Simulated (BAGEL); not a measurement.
**A workflow on Si2H6O2 (SMILES O[SiH2][SiH2]O)**

Aim: the energy (HF/def2-SV(P)), then the energy (NEVPT2(2,2)/def2-SV(P)), then a single-point energy (CASPT2(2,2)/def2-SV(P)) of Si2H6O2. 

The results are computed with BAGEL 1.2.2.

### 1 The structure to begin with

Si2H6O2 has 10 atoms, charge 0, and is taken as a singlet. As SMILES, `O[SiH2][SiH2]O`. The Si3–H8 distance was set to 4.182 Å, away from the relaxed value. At this shape a bond of the SMILES string is far longer than usual.

Bond lengths: O1–Si2 1.656 Å, Si2–Si3 2.357 Å, Si3–O4 1.656 Å, O1–H5 0.958 Å, Si2–H6 1.487 Å, Si2–H7 1.494 Å, Si3–H9 1.487 Å, O4–H10 0.958 Å. Some angles: O1–Si2–Si3 112.1°, Si2–Si3–O4 112.1°, O1–Si2–H6 105.4°, O1–Si2–H7 111.3°, Si3–Si2–H6 110.5°, Si3–Si2–H7 109.5°, Si2–O1–H5 117.4°, Si2–Si3–H9 110.5°, O4–Si3–H9 105.4°, Si3–O4–H10 117.4°.

### 2 The energy at HF/def2-SV(P) (density fitting with svp-jkfit) (run 1)

Contents of input.json:

```json
{ "bagel" : [

{
  "title" : "molecule",
  "basis" : "def2-sv_p_.json",
  "df_basis" : "svp-jkfit",
  "geometry" : [
    { "atom" : "O", "xyz" : [  2.77700734,  5.46664509,  2.03909008 ] },
    { "atom" : "Si", "xyz" : [  4.92675978,  3.19576120,  1.90813206 ] },
    { "atom" : "Si", "xyz" : [  4.42995078,  0.62648956, -1.69633155 ] },
    { "atom" : "O", "xyz" : [  6.57630172, -1.64760685, -1.82332115 ] },
    { "atom" : "H", "xyz" : [  2.79590460,  6.70970693,  0.72346275 ] },
    { "atom" : "H", "xyz" : [  4.56128675,  1.68605900,  4.25025862 ] },
    { "atom" : "H", "xyz" : [  7.54214074,  4.25533064,  1.95839877 ] },
    { "atom" : "H", "xyz" : [ -2.89789501, -2.32814259, -1.84342783 ] },
    { "atom" : "H", "xyz" : [  4.80052608,  2.13430204, -4.03883606 ] },
    { "atom" : "H", "xyz" : [  6.55456987, -2.88934589, -0.50637101 ] }
  ]
},
{ "title" : "hf", "charge" : 0 },
{ "title" : "print", "file" : "orbitals.molden", "orbitals" : true }

]}
```

The basis set def2-SV(P) is read from a file made from the Basis Set Exchange's data (not shown).

The run is started by

```bash
BAGEL_NUM_THREADS=1 BAGEL input.json > input.out
```

The log of the run:

```text
* using 1 threads per process

  ===============================================================
  ===============================================================

  *** Geometry ***

  { "atom" : "O", "xyz" : [      2.777007,      5.466645,      2.039090 ] },
  { "atom" : "Si", "xyz" : [      4.926760,      3.195761,      1.908132 ] },
  { "atom" : "Si", "xyz" : [      4.429951,      0.626490,     -1.696332 ] },
  { "atom" : "O", "xyz" : [      6.576302,     -1.647607,     -1.823321 ] },
  { "atom" : "H", "xyz" : [      2.795905,      6.709707,      0.723463 ] },
  { "atom" : "H", "xyz" : [      4.561287,      1.686059,      4.250259 ] },
  { "atom" : "H", "xyz" : [      7.542141,      4.255331,      1.958399 ] },
  { "atom" : "H", "xyz" : [     -2.897895,     -2.328143,     -1.843428 ] },
  { "atom" : "H", "xyz" : [      4.800526,      2.134302,     -4.038836 ] },
  { "atom" : "H", "xyz" : [      6.554570,     -2.889346,     -0.506371 ] },

  Number of auxiliary basis functions:      518

  Since a DF basis is specified, we compute 2- and 3-index integrals:
    o Being stored without compression. Storage requirement is 0.024 GB

  Number of basis functions:       76
  Number of electrons      :       50

    * METHOD: MOLECULE                             0.25

  *** RHF ***

  === Nuclear Repulsion ===
   216.2809032545

      * DIIS with orbital gradients will be used.

  === RHF iteration (def2-sv_p_.json) ===
      0       -730.18922288          0.02544805           0.07
      1       -730.17854888          0.02178064           0.07
      2       -730.52314568          0.00557193           0.07
      3       -730.56970822          0.00148576           0.07
      4       -730.57190359          0.00033266           0.08
      5       -730.57206481          0.00011995           0.07
      6       -730.57207795          0.00004776           0.07
      7       -730.57208111          0.00001692           0.07
      8       -730.57208153          0.00000600           0.07
      9       -730.57208159          0.00000221           0.07
     10       -730.57208160          0.00000088           0.07
     11       -730.57208160          0.00000044           0.08
     12       -730.57208160          0.00000012           0.08
     13       -730.57208160          0.00000006           0.08
     14       -730.57208160          0.00000002           0.08
     15       -730.57208160          0.00000001           0.07
    * SCF iteration converged.

    * Permanent dipole moment:
           (   -2.354661,    -1.072429,    -0.290953) a.u.

    * METHOD: HF                                   1.34

    * METHOD: PRINT                                0.01

  ===============================================================
```

It took 1.7 s on 1 thread of Arm Neoverse V1, shared host; peak memory 0.18 GiB.

### 3 A single-point energy at NEVPT2(2,2)/def2-SV(P) (density fitting with svp-jkfit) (run 2)

Contents of nevpt2.json:

```json
{ "bagel" : [

{
  "title" : "molecule",
  "basis" : "def2-sv_p_.json",
  "df_basis" : "svp-jkfit",
  "geometry" : [
    { "atom" : "O", "xyz" : [  2.77700734,  5.46664509,  2.03909008 ] },
    { "atom" : "Si", "xyz" : [  4.92675978,  3.19576120,  1.90813206 ] },
    { "atom" : "Si", "xyz" : [  4.42995078,  0.62648956, -1.69633155 ] },
    { "atom" : "O", "xyz" : [  6.57630172, -1.64760685, -1.82332115 ] },
    { "atom" : "H", "xyz" : [  2.79590460,  6.70970693,  0.72346275 ] },
    { "atom" : "H", "xyz" : [  4.56128675,  1.68605900,  4.25025862 ] },
    { "atom" : "H", "xyz" : [  7.54214074,  4.25533064,  1.95839877 ] },
    { "atom" : "H", "xyz" : [ -2.89789501, -2.32814259, -1.84342783 ] },
    { "atom" : "H", "xyz" : [  4.80052608,  2.13430204, -4.03883606 ] },
    { "atom" : "H", "xyz" : [  6.55456987, -2.88934589, -0.50637101 ] }
  ]
},
{
  "title" : "hf"
},
{
  "title" : "nevpt2",
  "nstate" : 1,
  "nact" : 2,
  "nclosed" : 24,
  "active" : [25, 26],
  "maxiter" : 200,
  "natocc" : true,
  "ncore" : 12
},
{
  "title" : "print",
  "file" : "orbitals.molden",
  "orbitals" : true
}

]}
```

The basis set def2-SV(P) is read from a file made from the Basis Set Exchange's data (not shown).

The run is started by

```bash
BAGEL_NUM_THREADS=1 BAGEL nevpt2.json > nevpt2.out
```

The log of the run:

```text
* using 1 threads per process

  ===============================================================
  ===============================================================

  *** Geometry ***

  { "atom" : "O", "xyz" : [      2.777007,      5.466645,      2.039090 ] },
  { "atom" : "Si", "xyz" : [      4.926760,      3.195761,      1.908132 ] },
  { "atom" : "Si", "xyz" : [      4.429951,      0.626490,     -1.696332 ] },
[... 6 lines of this table left out ...]
  { "atom" : "H", "xyz" : [      6.554570,     -2.889346,     -0.506371 ] },

  Number of auxiliary basis functions:      518

  Since a DF basis is specified, we compute 2- and 3-index integrals:
    o Being stored without compression. Storage requirement is 0.024 GB

[... 18 lines left out ...]
    * SCF iteration converged.
[... 1 line left out ...]
    * Permanent dipole moment:
[... 28 lines left out ...]
    * Second-order optimization converged. *

     guess   0:   closed 1.                   open ..

  === FCI iteration ===

      0  0      -730.54389332     9.27e-02      0.00
      1  0      -730.69186578     2.27e-02      0.00
      2  0 *    -730.69807353     1.38e-16      0.00

     * ci vector, state   0, <S^2> = 0.0000
       2.     0.7618583633
       .2    -0.6477436485

  === DF-NEVPT2 calculation ===

    * 3-index integral transformation done
    * assembly done

      NEVPT2 correlation energy:   -0.5146397462      0.13

          (+0)     -0.4812901476
          (+0)'    -0.0033668664
          (+1)     -0.0109047338
          (+1)'    -0.0000000000
          (+2)     -0.0000211199
          (-1)     -0.0190443813
          (-1)'     0.0000000000
          (-2)     -0.0000124972

      NEVPT2 total energy:       -731.2127132767

    * METHOD: NEVPT2                               4.17

    * METHOD: PRINT                                0.01

  ===============================================================
```

It took 6 s on 1 thread of Arm Neoverse V1, shared host; peak memory 0.18 GiB.

### 4 A single-point energy at CASPT2(2,2)/def2-SV(P) (density fitting with svp-jkfit) (run 3)

Contents of calc.json:

```json
{ "bagel": [

{
  "title": "molecule",
  "basis": "def2-sv_p_.json",
  "df_basis": "svp-jkfit",
  "geometry": [
    { "atom": "O", "xyz": [  2.77700734,  5.46664509,  2.03909008 ] },
    { "atom": "Si", "xyz": [  4.92675978,  3.19576120,  1.90813206 ] },
    { "atom": "Si", "xyz": [  4.42995078,  0.62648956, -1.69633155 ] },
    { "atom": "O", "xyz": [  6.57630172, -1.64760685, -1.82332115 ] },
    { "atom": "H", "xyz": [  2.79590460,  6.70970693,  0.72346275 ] },
    { "atom": "H", "xyz": [  4.56128675,  1.68605900,  4.25025862 ] },
    { "atom": "H", "xyz": [  7.54214074,  4.25533064,  1.95839877 ] },
    { "atom": "H", "xyz": [ -2.89789501, -2.32814259, -1.84342783 ] },
    { "atom": "H", "xyz": [  4.80052608,  2.13430204, -4.03883606 ] },
    { "atom": "H", "xyz": [  6.55456987, -2.88934589, -0.50637101 ] }
  ]
},
{
  "title": "hf"
},
{
  "title": "casscf",
  "nstate": 1,
  "nact": 2,
  "nclosed": 24,
  "active": [25, 26],
  "maxiter": 200,
  "natocc": true
},
{
  "title": "print",
  "file": "orbitals.molden",
  "orbitals": true
},
{
  "title": "smith",
  "method": "caspt2",
  "ms": true,
  "xms": true,
  "sssr": true,
  "shift": 0.2,
  "shift_imag": true,
  "ncore": 12
}

]}
```

The basis set def2-SV(P) is read from a file made from the Basis Set Exchange's data (not shown).

The run is started by

```bash
BAGEL_NUM_THREADS=1 BAGEL calc.json > calc.out
```

The log of the run:

```text
* using 1 threads per process

  ===============================================================
  ===============================================================

  *** Geometry ***

  { "atom" : "O", "xyz" : [      2.777007,      5.466645,      2.039090 ] },
  { "atom" : "Si", "xyz" : [      4.926760,      3.195761,      1.908132 ] },
  { "atom" : "Si", "xyz" : [      4.429951,      0.626490,     -1.696332 ] },
[... 6 lines of this table left out ...]
  { "atom" : "H", "xyz" : [      6.554570,     -2.889346,     -0.506371 ] },

  Number of auxiliary basis functions:      518

  Since a DF basis is specified, we compute 2- and 3-index integrals:
    o Being stored without compression. Storage requirement is 0.024 GB

[... 18 lines left out ...]
    * SCF iteration converged.
[... 1 line left out ...]
    * Permanent dipole moment:
[... 27 lines left out ...]
    * Second-order optimization converged. *
[... 9 lines left out ...]
     * ci vector, state   0, <S^2> = 0.0000
[... 16 lines left out ...]
    * Zeroth order energy : state  0       -0.3207611793
[... 4 lines left out ...]
       #      aibj      arbs      arbi      airj      risj      airs      arst      rist         Etot      error   time
[... 2 lines left out ...]
       0  -0.47930  -0.00002  -0.02084  -0.01205  -0.00004  -0.00329  -0.00000   0.00000   -0.5155343  0.0003171   0.06
       1  -0.47931  -0.00002  -0.02085  -0.01205  -0.00004  -0.00333  -0.00000  -0.00000   -0.5155988  0.0000417   0.05
       2  -0.47931  -0.00002  -0.02085  -0.01205  -0.00004  -0.00333  -0.00000  -0.00000   -0.5155999  0.0000040   0.05
       3  -0.47931  -0.00002  -0.02085  -0.01205  -0.00004  -0.00333  -0.00000  -0.00000   -0.5155999  0.0000005   0.06

      ------------------------------------------------------------------------------------------------------------------

    * CASPT2 energy : state  0     -731.2164001518
        w/o shift correction       -731.2136734573
        reference weight              0.8575709618

    * METHOD: SMITH                                0.44

  ===============================================================
```

Wall time 6.3 s (1 thread of Arm Neoverse V1, shared host); peak memory 0.18 GiB.

### 5 Summary of results

```
                                   quantity          value
         run 1, HF/def2-SV(P): total energy  -730.57208 Eh
        run 1, HF/def2-SV(P): dipole moment         6.62 D
          run 1, HF/def2-SV(P): HOMO energy       -6.47 eV
          run 1, HF/def2-SV(P): LUMO energy       -1.82 eV
        run 1, HF/def2-SV(P): HOMO–LUMO gap        4.65 eV
run 2, NEVPT2(2,2)/def2-SV(P): total energy  -731.21271 Eh
run 3, CASPT2(2,2)/def2-SV(P): total energy  -731.21640 Eh
```

One bond (run 1, HF/def2-SV(P)) is far stretched, which a spin-restricted single reference describes badly; a broken-symmetry solution may lie lower.
